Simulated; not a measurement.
# TeRh: the cost of one run

Computed with an electronic-structure code (reference: DFT r2SCAN, plane waves, PAW, scalar-relativistic, no spin polarisation, unless a step's input says otherwise).

### Step 1. The system as given

The structure is hexagonal, space group P6_3/mmc (No. 194). The conventional cell has a = 3.925 Å, b = 3.925 Å, c = 5.947 Å, α = 90.00°, β = 90.00°, γ = 120.00°. Around Te (site symmetry -6m2) lie 6 Rh at 2.71 Å. Rh (site symmetry -3m) is surrounded by 6 Te at 2.71 Å and 2 Rh at 2.97 Å.

As a file:

```xyz
4
Lattice="1.9626 3.3993 0.0000 -1.9626 3.3993 0.0000 0.0000 0.0000 5.9469" Properties=species:S:1:pos:R:3 pbc="T T T"
Te   -0.0002    2.2663    1.4867
Te   -0.0002    4.5322    4.4601
Rh    0.0000    0.0000    0.0000
Rh    0.0000    0.0000    2.9734
```

### Step 2. The reference run

Contents of input.yaml:

```yaml
crystal:
  lattice:
    - [1.962569, 3.399265, 0.0]
    - [-1.962569, 3.399265, 0.0]
    - [0.0, 0.0, 5.946851]
  atoms:
    - { symbol: Te, position: [0.3333, 0.3334, 0.25] }
    - { symbol: Te, position: [0.6666, 0.6667, 0.75] }
    - { symbol: Rh, position: [0.0, 0.0, 0.0] }
    - { symbol: Rh, position: [0.0, 0.0, 0.5] }
  symmetry: { tolerance: 0.0003 }
kpoints:
  mp_grid: { grid: [5, 5, 3], shift: [0, 0, 0] }
magnetization:
  spin_polarized: false
scf:
  occupations: { method: fermi_dirac }
hamiltonian:
  pseudopotentials: { kind: paw }
  xc: r2scan
basis:
  ecutwfc: 500
output:
  forces: true
  stress: true
  eigenvalues: true
relax:
  max_steps: 40
  cell: {}
```

The run is started by

```bash
dft run input.yaml --threads 1 --pin off --max-ram 2560MiB --backend cpu --events-out ev --progress --plain --runs-dir out
```

What time and memory should one allow on 1 thread of Intel Xeon Platinum 8488C (Sapphire Rapids), shared host?

About 16 s, with a peak of 0.67 GiB.
